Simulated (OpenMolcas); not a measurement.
# One shape, several levels: triplet C4H11As

Aim: a comparison of 6 runs (UHF/6-31G*, U-revPBE/6-31G*, UBHLYP/6-31G*, UBLYP/6-31G*, UM06-2X/6-31G*, UM06-L/6-31G*) of triplet C4H11As. 

Program for the calculation: OpenMolcas 26.06.

1 further run of the same task is left out (set aside as unsound or not needed).

### 1 The molecule

C4H11As has 16 atoms, charge 0, and is taken as a triplet. As SMILES of the parent species, `CC(C)(C)[AsH2]`. The shape is that of a PBE0-D4/def2-TZVP optimisation. This is one conformer, not always the lowest. That shape belongs to the parent species and isn't relaxed for this state.

Bond lengths: C1–C2 1.520 Å, C2–C3 1.523 Å, C2–C4 1.523 Å, C2–As5 2.001 Å, C1–H6 1.092 Å, C1–H7 1.097 Å, C1–H8 1.092 Å, C3–H9 1.093 Å, C3–H10 1.093 Å, C3–H11 1.096 Å, C4–H12 1.093 Å, C4–H13 1.093 Å, C4–H14 1.096 Å, As5–H15 1.525 Å, As5–H16 1.525 Å. Some angles: C1–C2–C3 110.3°, C1–C2–C4 110.3°, C1–C2–As5 112.0°, C3–C2–C4 110.1°, C3–C2–As5 107.0°, C4–C2–As5 107.0°, C2–C1–H6 111.6°, C2–C1–H7 110.0°, C2–C1–H8 111.6°, C2–C3–H9 111.8°.

### 2 The energy at UHF/6-31G(d) (spherical functions) (run 1)

test.inp reads:

```
>>> EXPORT MOLCAS_PRINT=2

&GATEWAY
  BasLib=$CurrDir
  BasisSet
  C.6-31Gs....
  C1 -0.717890 0.539940 -1.081360 angstrom
  C2 0.054860 -0.041520 0.091200 angstrom
  C3 1.484990 0.483340 0.094820 angstrom
  C4 0.055130 -1.563360 0.022190 angstrom
  End of Basis
  BasisSet
  As.6-31Gs....
  As5 -0.758180 0.464170 1.848200 angstrom
  End of Basis
  BasisSet
  H.6-31Gs....
  H6 -0.738750 1.631540 -1.046800 angstrom
  H7 -0.245750 0.243470 -2.026510 angstrom
  H8 -1.750400 0.183790 -1.098030 angstrom
  H9 2.061280 0.083870 0.933440 angstrom
  H10 1.513620 1.574770 0.153010 angstrom
  H11 1.993890 0.187820 -0.829660 angstrom
  H12 -0.960890 -1.967220 0.027040 angstrom
  H13 0.600330 -2.007020 0.859390 angstrom
  H14 0.538760 -1.895410 -0.903450 angstrom
  H15 -0.937310 1.940600 1.510000 angstrom
  H16 -2.193680 0.141230 1.446500 angstrom
  End of Basis

&SEWARD

&SCF
  UHF
  Spin=3
  Thresholds=1e-10 1e-07 1e-07 1e-05
  PrOrbitals=1 1
```

The basis set 6-31G* is read from a file made from the Basis Set Exchange's data (not shown).

Started as:

```
export MOLCAS_MEM=1860
pymolcas test.inp > test.log
```

Standard output:

```text
--- Start Module: gateway ---
[...]
--- Stop Module: gateway /rc=_RC_ALL_IS_WELL_ ---
--- Start Module: seward ---
[...]
      Basis functions          110
--- Stop Module: seward /rc=_RC_ALL_IS_WELL_ ---
[...]
--- Start Module: scf ---
[...]
       Convergence after  24 Iterations
[...]
::    Total SCF energy                              -2391.5723782539
[...]
      Total spin, S                                     1.0079764403
[...]
      Total electronic charge=   68.000000
      Total            charge=   -0.000000
[...]
      Dipole Moment (debye):
      Origin of the operator (angstrom)=   -0.3462    0.2083    0.9478
                   X=  7.6175E-01               Y= -4.8401E-01               Z= -1.3559E+00           Total=  1.6288E+00
      Quadrupole Moment (debye*angstrom):
[...]
--- Stop Module: scf /rc=_RC_ALL_IS_WELL_ ---
[...]
```

It took 27 s on 1 thread of AMD EPYC 7R43 (Zen 3), shared host; peak memory 0.65 GiB.

### 3 The energy at U-revPBE/6-31G(d) (spherical functions) (run 2)

test.inp reads:

```
>>> EXPORT MOLCAS_PRINT=2

&GATEWAY
 BasLib=$CurrDir
 Coord
 16
 angstrom
 C       -0.717890       0.539940      -1.081360
 C        0.054860      -0.041520       0.091200
 C        1.484990       0.483340       0.094820
 C        0.055130      -1.563360       0.022190
 As      -0.758180       0.464170       1.848200
 H       -0.738750       1.631540      -1.046800
 H       -0.245750       0.243470      -2.026510
 H       -1.750400       0.183790      -1.098030
 H        2.061280       0.083870       0.933440
 H        1.513620       1.574770       0.153010
 H        1.993890       0.187820      -0.829660
 H       -0.960890      -1.967220       0.027040
 H        0.600330      -2.007020       0.859390
 H        0.538760      -1.895410      -0.903450
 H       -0.937310       1.940600       1.510000
 H       -2.193680       0.141230       1.446500
 Basis=6-31Gs
 Group=NoSym

&SEWARD
 GridInput
 Grid=UltraFine
 End of Grid

&SCF
 UHF
 Spin=3
 KSDFT=revPBE
 Thresholds=1e-10 1e-07 1e-07 1e-05
 PrOrbitals=1 2
```

The basis set 6-31G* is read from a file made from the Basis Set Exchange's data (not shown).

Started as:

```
export MOLCAS_MEM=1860
pymolcas test.inp > test.log
```

Standard output:

```text
--- Start Module: gateway ---
[...]
--- Stop Module: gateway /rc=_RC_ALL_IS_WELL_ ---
--- Start Module: seward ---
[...]
      Basis functions          110
--- Stop Module: seward /rc=_RC_ALL_IS_WELL_ ---
[...]
--- Start Module: scf ---
[...]
       Convergence after  25 Iterations
[...]
::    Total KS-DFT energy                           -2394.1956871732
[...]
      Total spin, S                                     1.0013237274
[...]
      Total electronic charge=   68.000000
      Total            charge=   -0.000000
[...]
      Dipole Moment (debye):
      Origin of the operator (angstrom)=   -0.3462    0.2083    0.9478
                   X=  6.8768E-01               Y= -4.1213E-01               Z= -1.9266E+00           Total=  2.0867E+00
      Quadrupole Moment (debye*angstrom):
[...]
--- Stop Module: scf /rc=_RC_ALL_IS_WELL_ ---
[...]
```

Wall time 2.2 min (1 thread of AMD EPYC 7R43 (Zen 3), shared host); peak memory 0.65 GiB.

Runs 3 to 4 aren't shown in full; the table further down has their settings and results.

### 4 A single-point energy at UM06-2X/6-31G(d) (spherical functions) (run 5)

coord.xyz reads:

```xyz
16

C     -0.717890     0.539940    -1.081360
C      0.054860    -0.041520     0.091200
C      1.484990     0.483340     0.094820
C      0.055130    -1.563360     0.022190
As    -0.758180     0.464170     1.848200
H     -0.738750     1.631540    -1.046800
H     -0.245750     0.243470    -2.026510
H     -1.750400     0.183790    -1.098030
H      2.061280     0.083870     0.933440
H      1.513620     1.574770     0.153010
H      1.993890     0.187820    -0.829660
H     -0.960890    -1.967220     0.027040
H      0.600330    -2.007020     0.859390
H      0.538760    -1.895410    -0.903450
H     -0.937310     1.940600     1.510000
H     -2.193680     0.141230     1.446500
```

mol.inp reads:

```
* C4H11As Kohn-Sham DFT

&GATEWAY
  BasLib=$CurrDir
  Coord=coord.xyz
  Basis=6-31Gs
  Group=NoSym

&SEWARD
  GridInput
  Grid=UltraFine
  End of Grid

&SCF
  UHF
  Spin=3
  KSDFT=M062X
  Thresholds=1e-10 1e-07 1e-07 1e-05
  PrOrbitals=0
```

The basis set 6-31G* is read from a file made from the Basis Set Exchange's data (not shown).

Started as:

```
export MOLCAS_MEM=1860
pymolcas mol.inp > mol.log
```

Standard output:

```text
--- Start Module: gateway ---
[...]
--- Stop Module: gateway /rc=_RC_ALL_IS_WELL_ ---
--- Start Module: seward ---
[...]
      Basis functions          110
--- Stop Module: seward /rc=_RC_ALL_IS_WELL_ ---
[...]
--- Start Module: scf ---
[...]
       Convergence after  23 Iterations
[...]
::    Total KS-DFT energy                           -2394.3376184182
[...]
      Total spin, S                                     1.0027648892
[...]
      Total electronic charge=   68.000000
      Total            charge=   -0.000000
[...]
      Dipole Moment (debye):
      Origin of the operator (angstrom)=   -0.3462    0.2083    0.9478
                   X=  5.1544E-01               Y= -3.1816E-01               Z= -1.1820E+00           Total=  1.3281E+00
      Quadrupole Moment (debye*angstrom):
[...]
--- Stop Module: scf /rc=_RC_ALL_IS_WELL_ ---
[...]
```

Run time: 2.9 min. Hardware: 1 thread of AMD EPYC 7R43 (Zen 3), shared host; peak memory 0.65 GiB.

### 5 A single-point energy at UM06-L/6-31G(d) (spherical functions) (run 6)

mol.xyz reads:

```xyz
16

C     -0.717890     0.539940    -1.081360
C      0.054860    -0.041520     0.091200
C      1.484990     0.483340     0.094820
C      0.055130    -1.563360     0.022190
As    -0.758180     0.464170     1.848200
H     -0.738750     1.631540    -1.046800
H     -0.245750     0.243470    -2.026510
H     -1.750400     0.183790    -1.098030
H      2.061280     0.083870     0.933440
H      1.513620     1.574770     0.153010
H      1.993890     0.187820    -0.829660
H     -0.960890    -1.967220     0.027040
H      0.600330    -2.007020     0.859390
H      0.538760    -1.895410    -0.903450
H     -0.937310     1.940600     1.510000
H     -2.193680     0.141230     1.446500
```

calc.inp reads:

```
&GATEWAY
BASLIB
$CurrDir
COORD
mol.xyz
BASIS
6-31Gs
GROUP
NoSym
&SEWARD
GRIDINPUT
Grid=UltraFine
End of Grid
&SCF
UHF
SPIN
3
KSDFT
M06L
THRESHOLDS
1e-10 1e-07 1e-07 1e-05
PRORBITALS
1 1
```

The basis set 6-31G* is read from a file made from the Basis Set Exchange's data (not shown).

Started as:

```
export MOLCAS_MEM=1860
pymolcas calc.inp > calc.log
```

Standard output:

```text
--- Start Module: gateway ---
[...]
--- Stop Module: gateway /rc=_RC_ALL_IS_WELL_ ---
--- Start Module: seward ---
[...]
      Basis functions          110
--- Stop Module: seward /rc=_RC_ALL_IS_WELL_ ---
[...]
--- Start Module: scf ---
[...]
       Convergence after  23 Iterations
[...]
::    Total KS-DFT energy                           -2394.3260585861
[...]
      Total spin, S                                     1.0018798920
[...]
      Total electronic charge=   68.000000
      Total            charge=   -0.000000
[...]
      Dipole Moment (debye):
      Origin of the operator (angstrom)=   -0.3462    0.2083    0.9478
                   X=  7.3931E-01               Y= -4.5337E-01               Z= -1.7796E+00           Total=  1.9797E+00
      Quadrupole Moment (debye*angstrom):
[...]
--- Stop Module: scf /rc=_RC_ALL_IS_WELL_ ---
[...]
```

Run time: 2.9 min. Hardware: 1 thread of AMD EPYC 7R43 (Zen 3), shared host; peak memory 0.65 GiB.

### 6 The series

```csv
run,level,integration grid,energy (Eh),dipole moment (D),HOMO energy (eV),⟨S²⟩,wall time
1,UHF/6-31G* (spherical functions),–,-2391.572378,1.63,-3.95,2.024,27 s
2,U-revPBE/6-31G* (spherical functions),UltraFine,-2394.195687,2.09,-0.87,2.004,2.2 min
3,UBHLYP/6-31G* (spherical functions),UltraFine,-2394.290737,1.85,-2.47,2.008,2.3 min
4,UBLYP/6-31G* (spherical functions),UltraFine,-2394.349386,2.12,-0.66,2.003,2.2 min
5,UM06-2X/6-31G* (spherical functions),UltraFine,-2394.337618,1.33,-2.71,2.008,2.9 min
6,UM06-L/6-31G* (spherical functions),UltraFine,-2394.326059,1.98,-0.99,2.006,2.9 min
```

### 7 Summary of results

```
                                 quantity           value
                      run 6: total energy  -2394.32606 Eh
                     run 6: dipole moment          1.98 D
run 6: HOMO energy (highest over α and β)        -0.99 eV
                              run 6: ⟨S²⟩           2.006
```

In words: The dipole moment (its size) runs from 1.33 D (UM06-2X/6-31G*) to 2.12 D (UBLYP/6-31G*). Totals of different functionals can't be ranked against each other. All runs together took 13 min, the longest 2.9 min.
